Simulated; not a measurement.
# ReRh3: the cost of one run

Computed with an electronic-structure code (DFT PBE, scalar-relativistic, plane waves, PAW, unless a step's input says otherwise).

### 1 Starting point

Symmetry: P6_3/mmc, No. 194, hexagonal system. The conventional cell has a = 5.451 Å, b = 5.451 Å, c = 4.334 Å, α = 90.00°, β = 90.00°, γ = 120.00°. Around Re (site symmetry -6m2) lie 12 Rh at 2.67 to 2.73 Å. Around Rh (site symmetry mm2) lie 4 Re at 2.67 to 2.73 Å and 8 Rh at 2.69 to 2.76 Å.

As a file:

```
CELL_PARAMETERS angstrom
5.45051 0.00000 0.00000
-2.72525 4.72028 0.00000
0.00000 0.00000 4.33352
ATOMIC_POSITIONS crystal
Re 0.33333 0.66667 0.75000
Re 0.66667 0.33333 0.25000
Rh 0.16859 0.33718 0.25000
Rh 0.66282 0.83141 0.25000
Rh 0.16859 0.83141 0.25000
Rh 0.83141 0.66282 0.75000
Rh 0.33718 0.16859 0.75000
Rh 0.83141 0.16859 0.75000
```

(A quick probe on a coarse mesh, which set the mesh and smearing, is not shown.)

### 3 A loose first relaxation

input.yaml reads:

```yaml
crystal:
  lattice:
    - [5.4505081293, 0.0, 0.0]
    - [-2.7252540647, 4.7202785035, 0.0]
    - [0.0, 0.0, 4.3335189401]
  atoms:
    - { symbol: Re, position: [0.33333333, 0.66666667, 0.75] }
    - { symbol: Re, position: [0.66666667, 0.33333333, 0.25] }
    - { symbol: Rh, position: [0.16859113, 0.33718225, 0.25] }
    - { symbol: Rh, position: [0.66281775, 0.83140888, 0.25] }
    - { symbol: Rh, position: [0.16859113, 0.83140888, 0.25] }
    - { symbol: Rh, position: [0.83140888, 0.66281775, 0.75] }
    - { symbol: Rh, position: [0.33718225, 0.16859113, 0.75] }
    - { symbol: Rh, position: [0.83140888, 0.16859113, 0.75] }
basis:
  ecutwfc: 420
kpoints:
  mp_grid: { grid: [6, 6, 4] }
hamiltonian:
  xc: pbe
scf:
  occupations: { method: gaussian, width: 0.1 }
  lower_state_search: "off"
output:
  forces: true
  stress: true
  eigenvalues: true
relax:
  adjacent_minimum: "off"
  f_tol: 0.04
  max_steps: 70
  cell: { stress_tol: 0.4 }
```

Run with:

```console
$ dft run input.yaml --threads 1 --pin off --max-ram 2560MiB --backend cpu --events-out ev --progress --plain --runs-dir out
```

**Question.** How long does this run take on 1 thread of AMD EPYC (Zen 3), shared host, and how much memory does it need?

About 1.8 min, with a peak of 0.5 GiB.
